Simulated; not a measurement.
CH7AsBN, SMILES CNB[AsH2]: vertical energies of changing the electron count, run with an electronic-structure code through its Python package.

`run_ip.py`
```python
import dft as az


def single_point(molecule, charge=0, unpaired=0):
    calc = molecule.calculation().basis(gaussian="def2-SVPD").functional("R2SCAN0")
    if charge:
        calc = calc.charge(charge)
    if unpaired:
        calc = calc.spin("collinear", total=unpaired)
    report = calc.run().report
    if report["published_state_doubts"]:
        print("  doubts:", report["published_state_doubts"])
    return report["free_energy_ev"]

geometry_ang = [
    ("C", (-1.1767, 0.7004, -0.1274)),
    ("N", (-0.8764, -0.6339, 0.3904)),
    ("B", (0.5375, -0.6756, 0.973)),
    ("As", (2.1836, -0.531, -0.2332)),
    ("H", (-1.098, 1.4621, 0.6796)),
    ("H", (-2.2201, 0.7162, -0.5065)),
    ("H", (-0.5002, 0.9688, -0.969)),
    ("H", (-0.9092, -1.3102, -0.4064)),
    ("H", (0.6861, -0.9502, 2.1118)),
    ("H", (2.0208, 1.0176, -0.3753)),
    ("H", (1.3525, -0.7642, -1.537)),
]
molecule = az.Crystal.molecule()
for symbol, xyz in geometry_ang:
    molecule = molecule.atom(symbol, xyz)

parent = single_point(molecule, 0, 0)
cation = single_point(molecule, 1, 1)
print(f"E(N)   = {parent:.5f} eV")
print(f"E(N-1) = {cation:.5f} eV  (1 unpaired)")
print(f"vertical ionisation energy {cation - parent:.3f} eV")
anion = single_point(molecule, -1, 1)
print(f"E(N+1) = {anion:.5f} eV  (1 unpaired)")
print(f"vertical electron affinity {parent - anion:.3f} eV" + ("" if anion < parent else " (unbound in this basis)"))
print(f"fundamental gap IP - EA = {cation + anion - 2 * parent:.3f} eV")
```

What does it cost to change the electron count at this fixed geometry?

At this unrelaxed geometry removing an electron costs 8.32 eV and adding one releases 0.42 eV.

The run itself:

```console
$ python run_ip.py
E(N)   = -64145.31285 eV
E(N-1) = -64136.99666 eV  (1 unpaired)
vertical ionisation energy 8.316 eV
E(N+1) = -64145.72828 eV  (1 unpaired)
vertical electron affinity 0.415 eV
fundamental gap IP - EA = 7.901 eV
```

Caveats:
- Total energies depend on the basis set; only differences at equal settings carry meaning.
- The geometry is a force-field or estimated start, not a minimum of this method, and the basis set is short of its limit. All parts are taken at fixed geometry, without zero-point energy. At an unrelaxed start these energies can be a whole eV from those at the minimum, and a small affinity can change sign.
- Finished in 54 s on 1 thread of Arm Neoverse V2 (shared host), peak memory 0.6 GiB.
